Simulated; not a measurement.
CH7AlSSi2, SMILES [SH][Al]1[SiH2]C[SiH2]1: vertical energies of changing the electron count, run with an electronic-structure code, Python API.

Script `ch7alssi2.py`:
```python
import dft as az
from ase import Atoms

BASIS = "def2-SVPD"
XC = "r2SCAN"


def energy(molecule, charge=0, unpaired=0):
    calc = molecule.calculation().basis(gaussian=BASIS).functional(XC)
    if charge:
        calc = calc.charge(charge)
    if unpaired:
        calc = calc.spin("collinear", total=unpaired)
    return calc.run().report["free_energy_ev"]


def main() -> None:
    atoms = Atoms(["S", "Al", "Si", "C", "Si", "H", "H", "H", "H", "H", "H", "H"], positions=[
        [-2.7193, 0.632, 2.3664],
        [-1.0841, 0.1827, 0.9227],
        [1.2193, -0.0521, 0.8363],
        [1.2336, -0.4507, -0.9805],
        [-0.6781, -0.3702, -1.3395],
        [-2.6707, 2.0679, 2.0709],
        [1.9897, 1.2111, 1.1031],
        [1.7731, -1.1742, 1.64],
        [1.7154, 0.3092, -1.5331],
        [1.5426, -1.4838, -1.1464],
        [-1.0216, 0.7329, -2.2233],
        [-1.223, -1.66, -1.6827],
    ])
    geometry = az.Crystal.molecule_from_ase(atoms)

    parent = energy(geometry, 0, 0)
    cation = energy(geometry, 1, 1)
    print(f"E(N)   = {parent:.5f} eV")
    print(f"E(N-1) = {cation:.5f} eV  (1 unpaired)")
    print(f"vertical ionisation energy {cation - parent:.3f} eV")
    anion = energy(geometry, -1, 1)
    print(f"E(N+1) = {anion:.5f} eV  (1 unpaired)")
    print(f"vertical electron affinity {parent - anion:.3f} eV" + ("" if anion < parent else " (unbound in this basis)"))
    print(f"fundamental gap IP - EA = {cation + anion - 2 * parent:.3f} eV")


if __name__ == "__main__":
    main()
```

What does it cost to change the electron count at this fixed geometry?

At this unrelaxed geometry removing an electron costs 7.66 eV and adding one releases 1.10 eV.

The output:

Running `python ch7alssi2.py` prints:
```text
E(N)   = -34324.16881 eV
E(N-1) = -34316.51329 eV  (1 unpaired)
vertical ionisation energy 7.656 eV
E(N+1) = -34325.27329 eV  (1 unpaired)
vertical electron affinity 1.104 eV
fundamental gap IP - EA = 6.551 eV
```

Notes:
- Total energies depend on the basis set; only differences at equal settings carry meaning.
- The geometry is a force-field or estimated start, not a minimum of this method, and the basis set is short of its limit. All parts are taken at fixed geometry, without zero-point energy. At an unrelaxed start these energies can be a whole eV from those at the minimum, and a small affinity can change sign.
- Timing: 65 s on 1 thread of AMD EPYC 9R14 (Zen 4), on a shared host, peak memory 0.48 GiB.

(Lines on the test bed's own set-up are left out of the output.)
